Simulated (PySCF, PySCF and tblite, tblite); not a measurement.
# C7H12: a path driven as ring inversion, and NMR exchange

Aim: the barrier and rate of ring inversion in C7H12 (`C=C1CCCCC1`), and what it does to NMR lines.

Programs: PySCF 2.14.0 with density-fitted response routines of our own, and tblite 0.8.0. All values are computed, except where a source is named. Atoms count from 0 throughout.

### Step 1. The molecule as given

19 atoms, charge 0, multiplicity 1; geometry from: force field or distance geometry start.

Bonds of the start (Å): C0–C1 1.33, C0–H7 1.08, C0–H8 1.09, C1–C2 1.51, C1–C6 1.51, C2–C3 1.51, C2–H10 1.10, C2–H9 1.10, C3–C4 1.54, C3–H11 1.11, C3–H12 1.09, C4–C5 1.53, C4–H13 1.11, C4–H14 1.09, C5–C6 1.53, C5–H15 1.09, C5–H16 1.10, C6–H17 1.09, C6–H18 1.10.

### Step 2. GFN2-xTB relaxation, start minimum

The job: settings as JSON, then the geometry in Å.

```
{"job": {"xc": "GFN2-xTB", "basis": "xTB", "kind": "relax"}, "charge": 0, "multiplicity": 1}
C     -2.425400     0.299300    -0.095700
C     -1.129700     0.160500    -0.359600
C     -0.167700     1.322800    -0.421100
C      1.009300     1.131700     0.509700
C      1.695200    -0.224900     0.295200
C      0.698800    -1.383600     0.379900
C     -0.484000    -1.189800    -0.564600
H     -3.093800    -0.548800    -0.032800
H     -2.870900     1.278200     0.063400
H     -0.685800     2.265600    -0.169100
H      0.181200     1.422700    -1.457500
H      0.662900     1.179200     1.560700
H      1.729300     1.935600     0.386100
H      2.172700    -0.228000    -0.705100
H      2.492300    -0.352000     1.026600
H      1.211600    -2.322200     0.157800
H      0.344100    -1.464200     1.418900
H     -0.145600    -1.270100    -1.601400
H     -1.204100    -2.002700    -0.398900
```

On the command line:

```bash
> OMP_NUM_THREADS=1 python ens_run.py task.json out
```

One launch serves the whole session.

The program printed:

```text
step      E/eV     max force
  0    -574.07609    0.982
  1    -574.10245    0.233
  2    -574.10623    0.199
  3    -574.11108    0.169
  4    -574.11387    0.129
  5    -574.11646    0.087
  6    -574.11741    0.066
  7    -574.11839    0.059
  8    -574.11914    0.061
  9    -574.11991    0.063
 10    -574.12077    0.072
 11    -574.12192    0.078
 12    -574.12323    0.082
 13    -574.12442    0.085
 14    -574.12531    0.064
 15    -574.12596    0.052
 16    -574.12644    0.042
 17    -574.12673    0.033
 18    -574.12690    0.029
 19    -574.12704    0.026
 20    -574.12718    0.026
 21    -574.12729    0.023
 22    -574.12738    0.020
 23    -574.12747    0.026
 24    -574.12756    0.028
 25    -574.12765    0.025
 26    -574.12773    0.019
 27    -574.12779    0.017
 28    -574.12786    0.019
 29    -574.12792    0.017
 30    -574.12796    0.012
 31    -574.12798    0.010
 32    -574.12799    0.008
 33    -574.12800    0.006
 34    -574.12801    0.006
 35    -574.12802    0.007
 36    -574.12803    0.010
 37    -574.12806    0.013
 38    -574.12809    0.016
 39    -574.12813    0.023
 40    -574.12819    0.024
 41    -574.12825    0.020
 42    -574.12831    0.020
 43    -574.12836    0.015
 44    -574.12839    0.011
 45    -574.12841    0.011
 46    -574.12842    0.010
 47    -574.12844    0.009
 48    -574.12845    0.007
 49    -574.12845    0.005
 50    -574.12846    0.004
 51    -574.12846    0.004
 52    -574.12846    0.003
```

Wall time 0.32 s (1 thread of Arm Neoverse V1, shared host).

Gain 0.052 eV; displacement 0.06 Å root mean square.

### Step 3. Relaxed scan, ring torsion 3 driven

The job: settings as JSON, then the geometry in Å.

```
{"job": {"xc": "GFN2-xTB", "basis": "xTB", "coordinate": [["t", [3, 4, 5, 6], 1.0]], "kind": "drive"}, "charge": 0, "multiplicity": 1}
C     -2.398476     0.295614    -0.051130
C     -1.118983     0.155683    -0.352938
C     -0.166854     1.311278    -0.450405
C      0.992086     1.114092     0.530532
C      1.685901    -0.219927     0.274840
C      0.689215    -1.367891     0.397978
C     -0.470379    -1.177593    -0.583528
H     -3.061358    -0.550181     0.026060
H     -2.840310     1.262774     0.122445
H     -0.682179     2.250070    -0.241056
H      0.234098     1.362033    -1.467244
H      0.602305     1.129763     1.551054
H      1.705395     1.934979     0.429766
H      2.117610    -0.218930    -0.729252
H      2.500855    -0.357579     0.988937
H      1.186307    -2.320654     0.203077
H      0.293544    -1.396236     1.415971
H     -0.080397    -1.215749    -1.605189
H     -1.198186    -1.982294    -0.467379
```

The program printed:

```text
point  coordinate     E/eV
  0     44.300     -574.07464
  1     30.200     -573.94853
  2     15.600     -573.80804
  3      0.600     -573.70252
  4    -15.000     -573.90442
  5    -29.000     -573.96195
  6    -43.000     -573.94742
  7    -57.900     -573.93480
```

It took 2.2 s on 1 thread of Arm Neoverse V1, shared host.

The highest point is number 3, 8.6 kcal/mol above the first.

### Step 4. Relaxed scan, ring torsion 0 driven

The job: settings as JSON, then the geometry in Å.

```
{"job": {"xc": "GFN2-xTB", "basis": "xTB", "coordinate": [["t", [6, 1, 2, 3], 1.0]], "kind": "drive"}, "charge": 0, "multiplicity": 1}
C     -2.354408     0.353127     0.111061
C     -1.112313     0.118660    -0.277392
C     -0.138049     1.205595    -0.615352
C      1.048029     1.184595     0.365002
C      1.344222    -0.237431     0.855937
C      0.977196    -1.258937    -0.215568
C     -0.543227    -1.269986    -0.398720
H     -3.032260    -0.445831     0.362359
H     -2.748807     1.352625     0.183729
H     -0.624351     2.181382    -0.595370
H      0.229504     1.036100    -1.630786
H      0.824725     1.821694     1.222229
H      1.927331     1.599385    -0.132013
H      2.398184    -0.325622     1.125184
H      0.753389    -0.448543     1.750193
H      1.474639    -0.995214    -1.150911
H      1.321912    -2.253842     0.072002
H     -0.796305    -1.680626    -1.381065
H     -1.005292    -1.916002     0.350792
```

The program printed:

```text
point  coordinate     E/eV
  0    -49.900     -573.92679
  1    -36.700     -573.87925
  2    -23.300     -573.84395
  3     -9.700     -573.84368
  4      3.900     -573.88206
  5     17.300     -573.94584
  6     30.600     -574.02506
  7     43.600     -574.09346
  8     56.300     -574.12518
```

Wall time 1.8 s (1 thread of Arm Neoverse V1, shared host).

The highest point is number 3, 1.9 kcal/mol above the first.

### Step 5. Nudged elastic band, leg 1

The job: settings as JSON, then the geometry in Å.

```
{"job": {"xc": "GFN2-xTB", "basis": "xTB", "kind": "neb"}, "charge": 0, "multiplicity": 1}
C     -2.398476     0.295614    -0.051130
C     -1.118983     0.155683    -0.352938
C     -0.166854     1.311278    -0.450405
C      0.992086     1.114092     0.530532
C      1.685901    -0.219927     0.274840
C      0.689215    -1.367891     0.397978
C     -0.470379    -1.177593    -0.583528
H     -3.061358    -0.550181     0.026060
H     -2.840310     1.262774     0.122445
H     -0.682179     2.250070    -0.241056
H      0.234098     1.362033    -1.467244
H      0.602305     1.129763     1.551054
H      1.705395     1.934979     0.429766
H      2.117610    -0.218930    -0.729252
H      2.500855    -0.357579     0.988937
H      1.186307    -2.320654     0.203077
H      0.293544    -1.396236     1.415971
H     -0.080397    -1.215749    -1.605189
H     -1.198186    -1.982294    -0.467379
```

The program printed:

```text
image   E - E0 / eV
  0       0.0000
  1       0.1221
  2       0.3590
  3       0.4355
  4       0.3074
  5       0.2164
  6       0.1650
```

It took 2.8 s on 1 thread of Arm Neoverse V1, shared host.

The highest point is number 3, 10.0 kcal/mol above the first.

### Step 6. Saddle search, leg 1

The job: settings as JSON, then the geometry in Å.

```
{"job": {"xc": "GFN2-xTB", "basis": "xTB", "kind": "saddle"}, "charge": 0, "multiplicity": 1}
C     -2.345017     0.434673     0.115532
C     -1.129584     0.161267    -0.327141
C     -0.115594     1.206880    -0.665125
C      0.898116     1.188664     0.477654
C      1.575911    -0.181359     0.634405
C      0.870191    -1.396747    -0.010858
C     -0.597417    -1.230670    -0.466723
H     -3.032204    -0.341240     0.409200
H     -2.706489     1.446127     0.194955
H     -0.572881     2.193856    -0.744222
H      0.378651     0.969742    -1.609462
H      0.363970     1.441913     1.396198
H      1.658775     1.955667     0.318750
H      2.578266    -0.124870     0.205544
H      1.704437    -0.372453     1.700958
H      1.460300    -1.708133    -0.874202
H      0.912527    -2.221595     0.702084
H     -0.658575    -1.495253    -1.528091
H     -1.243382    -1.926468     0.070546
```

The program printed:

```text
step      E/eV     max force
  0    -573.69295   0.0307
  1    -573.69488   0.0759
  2    -573.69285   0.0259
  3    -573.69432   0.0382
  4    -573.69855   0.0448
  5    -573.70311   0.0316
  6    -573.70931   0.0318
  7    -573.71654   0.0731
  8    -573.71244   0.0172
  9    -573.71663   0.0268
 10    -573.72070   0.0325
 11    -573.72469   0.0210
 12    -573.72986   0.0462
 13    -573.72686   0.0142
 14    -573.72978   0.0197
 15    -573.73262   0.0224
 16    -573.73538   0.0162
 17    -573.73904   0.0296
 18    -573.74256   0.0339
 19    -573.74597   0.0351
 20    -573.74928   0.0356
 21    -573.75256   0.0193
 22    -573.75686   0.0584
 23    -573.75436   0.0117
 24    -573.75684   0.0195
 25    -573.75934   0.0216
 26    -573.76188   0.0141
 27    -573.76543   0.0364
 28    -573.76332   0.0108
 29    -573.76534   0.0141
 30    -573.76740   0.0162
 31    -573.76951   0.0122
 32    -573.77252   0.0227
 33    -573.77563   0.0249
 34    -573.77886   0.0249
 35    -573.78350   0.0412
 36    -573.78847   0.0247
 37    -573.79507   0.0728
 38    -573.79123   0.0141
 39    -573.79511   0.0244
 40    -573.79906   0.0275
 41    -573.80311   0.0192
 42    -573.80863   0.0421
 43    -573.80538   0.0141
 44    -573.80853   0.0205
 45    -573.81166   0.0214
 46    -573.81476   0.0168
 47    -573.81892   0.0309
 48    -573.82290   0.0345
 49    -573.82662   0.0353
 50    -573.83004   0.0363
 51    -573.83314   0.0224
 52    -573.83643   0.0585
 53    -573.83467   0.0112
 54    -573.83652   0.0217
 55    -573.83809   0.0241
 56    -573.83940   0.0141
 57    -573.84063   0.0403
 58    -573.84000   0.0068
 59    -573.84067   0.0142
 60    -573.84118   0.0154
 61    -573.84156   0.0088
 62    -573.84180   0.0267
 63    -573.84170   0.0033
lowest wavenumbers (cm-1): -120.3 57.4 302.8 370.8 403.0 429.1
```

Wall time 15 s (1 thread of Arm Neoverse V1, shared host); peak memory 0.2 GiB.

Point group C1; 1 imaginary mode, 120i cm⁻¹, carried by C6, C0, H17, H18. It was not shown to link both ends.

The saddle lies 3.4 kcal/mol below the top of the band, so the search moved to another arrangement of the atoms than the band's.

### Step 7. Saddle search, leg 1

The job: settings as JSON, then the geometry in Å.

```
{"job": {"xc": "GFN2-xTB", "basis": "xTB", "kind": "saddle"}, "charge": 0, "multiplicity": 1}
C     -2.368352     0.402766     0.099296
C     -1.134934     0.170104    -0.315695
C     -0.136620     1.240644    -0.626004
C      0.928768     1.185305     0.467291
C      1.610577    -0.185991     0.584378
C      0.829032    -1.423109     0.083626
C     -0.577454    -1.203889    -0.515352
H     -3.044558    -0.399119     0.347111
H     -2.754995     1.403396     0.197333
H     -0.603115     2.227111    -0.633959
H      0.316882     1.056064    -1.603045
H      0.438958     1.426570     1.414617
H      1.690764     1.946819     0.288528
H      2.546886    -0.143367     0.021336
H      1.883848    -0.340932     1.628449
H      1.440560    -1.946678    -0.651711
H      0.717157    -2.103354     0.931158
H     -0.518173    -1.360892    -1.598630
H     -1.265232    -1.951447    -0.118728
```

The program printed:

```text
step      E/eV     max force
  0    -573.70252   0.3847
  1    -573.70003   0.1187
  2    -573.69414   0.2119
  3    -573.69876   0.0473
  4    -573.69751   0.0593
  5    -573.69875   0.0621
  6    -573.70330   0.0309
  7    -573.70935   0.0443
  8    -573.71523   0.0600
  9    -573.72098   0.0590
 10    -573.72773   0.0752
 11    -573.73447   0.0454
 12    -573.74011   0.0836
 13    -573.73704   0.0153
 14    -573.74032   0.0254
 15    -573.74350   0.0295
 16    -573.74662   0.0181
 17    -573.75068   0.0480
 18    -573.74831   0.0112
 19    -573.75063   0.0171
 20    -573.75292   0.0193
 21    -573.75521   0.0132
 22    -573.75836   0.0303
 23    -573.76155   0.0340
 24    -573.76482   0.0349
 25    -573.76819   0.0347
 26    -573.77172   0.0190
 27    -573.77665   0.0569
 28    -573.77373   0.0122
 29    -573.77660   0.0196
 30    -573.77956   0.0211
 31    -573.78264   0.0152
 32    -573.78700   0.0348
 33    -573.79155   0.0362
 34    -573.79626   0.0378
 35    -573.80108   0.0376
 36    -573.80789   0.0369
 37    -573.81460   0.0719
 38    -573.81084   0.0160
 39    -573.81476   0.0271
 40    -573.81858   0.0292
 41    -573.82229   0.0199
 42    -573.82695   0.0460
 43    -573.82427   0.0141
 44    -573.82690   0.0203
 45    -573.82935   0.0216
 46    -573.83164   0.0142
 47    -573.83441   0.0318
 48    -573.83676   0.0362
 49    -573.83864   0.0372
 50    -573.84005   0.0377
 51    -573.84110   0.0224
 52    -573.84158   0.0520
 53    -573.84148   0.0075
 54    -573.84176   0.0218
 55    -573.84163   0.0037
lowest wavenumbers (cm-1): -121.5 56.2 302.6 370.5 402.8 428.6
```

Wall time 12 s (1 thread of Arm Neoverse V1, shared host); peak memory 0.2 GiB.

Point group C1; 1 imaginary mode, 122i cm⁻¹, carried by C6, H17, C0, H18. It was not shown to link both ends.

The saddle lies 3.4 kcal/mol below the top of the band, so the search moved to another arrangement of the atoms than the band's.

### Step 8. Nudged elastic band, leg 2

The job: settings as JSON, then the geometry in Å.

```
{"job": {"xc": "GFN2-xTB", "basis": "xTB", "kind": "neb"}, "charge": 0, "multiplicity": 1}
C     -2.415490     0.377276    -0.643503
C     -1.150492     0.179695    -0.311725
C     -0.113838     1.267348    -0.368269
C      0.947006     1.043088     0.706112
C      1.712515    -0.264093     0.463608
C      0.837461    -1.313736    -0.233050
C     -0.629602    -1.151458     0.155474
H     -3.142448    -0.416901    -0.612053
H     -2.776699     1.341455    -0.959748
H     -0.586248     2.243227    -0.241982
H      0.364019     1.259779    -1.352916
H      0.451405     1.009135     1.678653
H      1.644503     1.882476     0.724878
H      2.592913    -0.070141    -0.152360
H      2.065610    -0.652245     1.421129
H      0.922187    -1.209093    -1.316803
H      1.184939    -2.315714     0.025635
H     -1.229338    -1.958883    -0.268622
H     -0.721734    -1.212512     1.244436
```

The program printed:

```text
image   E - E0 / eV
  0       0.0000
  1       0.0119
  2       0.0318
  3       0.0406
  4       0.0285
  5       0.0191
  6       0.0111
```

It took 2.4 s on 1 thread of Arm Neoverse V1, shared host; peak memory 0.2 GiB.

The highest point is number 3, 0.9 kcal/mol above the first.

### Step 9. Saddle search, leg 2

The job: settings as JSON, then the geometry in Å.

```
{"job": {"xc": "GFN2-xTB", "basis": "xTB", "kind": "saddle"}, "charge": 0, "multiplicity": 1}
C     -2.450302     0.375916    -0.355546
C     -1.148740     0.148490    -0.283533
C     -0.127525     1.235210    -0.452472
C      1.029442     1.133660     0.547609
C      1.589998    -0.294168     0.685208
C      0.915443    -1.268537    -0.275682
C     -0.592592    -1.233269    -0.060930
H     -3.169137    -0.422669    -0.273553
H     -2.851700     1.363748    -0.505852
H     -0.604650     2.212322    -0.355464
H      0.272186     1.169387    -1.469181
H      0.682056     1.483931     1.521013
H      1.819095     1.814786     0.223795
H      2.667374    -0.296218     0.510823
H      1.426358    -0.653163     1.703863
H      1.152281    -1.005883    -1.308245
H      1.292184    -2.277935    -0.096841
H     -1.091799    -1.945452    -0.722301
H     -0.809972    -1.540155     0.967288
```

The program printed:

```text
step      E/eV     max force
  0    -573.92284   0.0260
  1    -573.92885   0.0872
  2    -573.92539   0.0252
  3    -573.92870   0.0463
  4    -573.93118   0.0672
  5    -573.93289   0.0711
  6    -573.93376   0.0222
  7    -573.93379   0.0061
  8    -573.93379   0.0000
lowest wavenumbers (cm-1): -64.1 131.5 283.7 360.9 414.1 437.9
```

It took 2.9 s on 1 thread of Arm Neoverse V1, shared host; peak memory 0.2 GiB.

Point group C1; 1 imaginary mode, 64i cm⁻¹, carried by C4, C6, C0, H14. Steps downhill from it reached both ends.

### Step 10. Nudged elastic band, leg 3

The job: settings as JSON, then the geometry in Å.

```
{"job": {"xc": "GFN2-xTB", "basis": "xTB", "kind": "neb"}, "charge": 0, "multiplicity": 1}
C     -2.354408     0.353127     0.111061
C     -1.112313     0.118660    -0.277392
C     -0.138049     1.205595    -0.615352
C      1.048029     1.184595     0.365002
C      1.344222    -0.237431     0.855937
C      0.977196    -1.258937    -0.215568
C     -0.543227    -1.269986    -0.398720
H     -3.032260    -0.445831     0.362359
H     -2.748807     1.352625     0.183729
H     -0.624351     2.181382    -0.595370
H      0.229504     1.036100    -1.630786
H      0.824725     1.821694     1.222229
H      1.927331     1.599385    -0.132013
H      2.398184    -0.325622     1.125184
H      0.753389    -0.448543     1.750193
H      1.474639    -0.995214    -1.150911
H      1.321912    -2.253842     0.072002
H     -0.796305    -1.680626    -1.381065
H     -1.005292    -1.916002     0.350792
```

The program printed:

```text
image   E - E0 / eV
  0       0.0000
  1       0.0501
  2       0.1110
  3       0.0730
  4      -0.0371
  5      -0.1364
  6      -0.1761
```

Run time: 1.4 s. Hardware: 1 thread of Arm Neoverse V1, shared host; peak memory 0.2 GiB.

The highest point is number 2, 2.6 kcal/mol above the first.

### Step 11. Saddle search, leg 3

The job: settings as JSON, then the geometry in Å.

```
{"job": {"xc": "GFN2-xTB", "basis": "xTB", "kind": "saddle"}, "charge": 0, "multiplicity": 1}
C     -2.442621     0.273504    -0.324478
C     -1.128553     0.114141    -0.267498
C     -0.226594     1.324126    -0.283743
C      1.202923     1.139806     0.259111
C      1.448538    -0.248268     0.837556
C      0.979917    -1.290469    -0.167857
C     -0.542525    -1.274735    -0.211768
H     -3.115185    -0.567959    -0.340363
H     -2.899822     1.248452    -0.353483
H     -0.730934     2.114324     0.276747
H     -0.168209     1.673369    -1.319411
H      1.402202     1.893904     1.022056
H      1.921489     1.301888    -0.547770
H      2.511479    -0.366771     1.056117
H      0.894989    -0.373524     1.770624
H      1.392213    -1.055508    -1.151196
H      1.328847    -2.286454     0.112092
H     -0.906929    -1.860517    -1.060356
H     -0.921226    -1.759310     0.693620
```

The program printed:

```text
step      E/eV     max force
  0    -573.84143   0.0555
  1    -573.84061   0.0836
  2    -573.84088   0.1096
  3    -573.84198   0.0140
  4    -573.84176   0.0282
  5    -573.84177   0.0079
  6    -573.84189   0.0144
  7    -573.84190   0.0010
lowest wavenumbers (cm-1): -115.9 48.7 302.0 372.0 403.1 431.1
```

Wall time 2.8 s (1 thread of Arm Neoverse V1, shared host); peak memory 0.2 GiB.

Point group C1; 1 imaginary mode, 116i cm⁻¹, carried by C2, C0, H9, H10. Steps downhill from it reached both ends.

(Continued in part 2 of 3.)
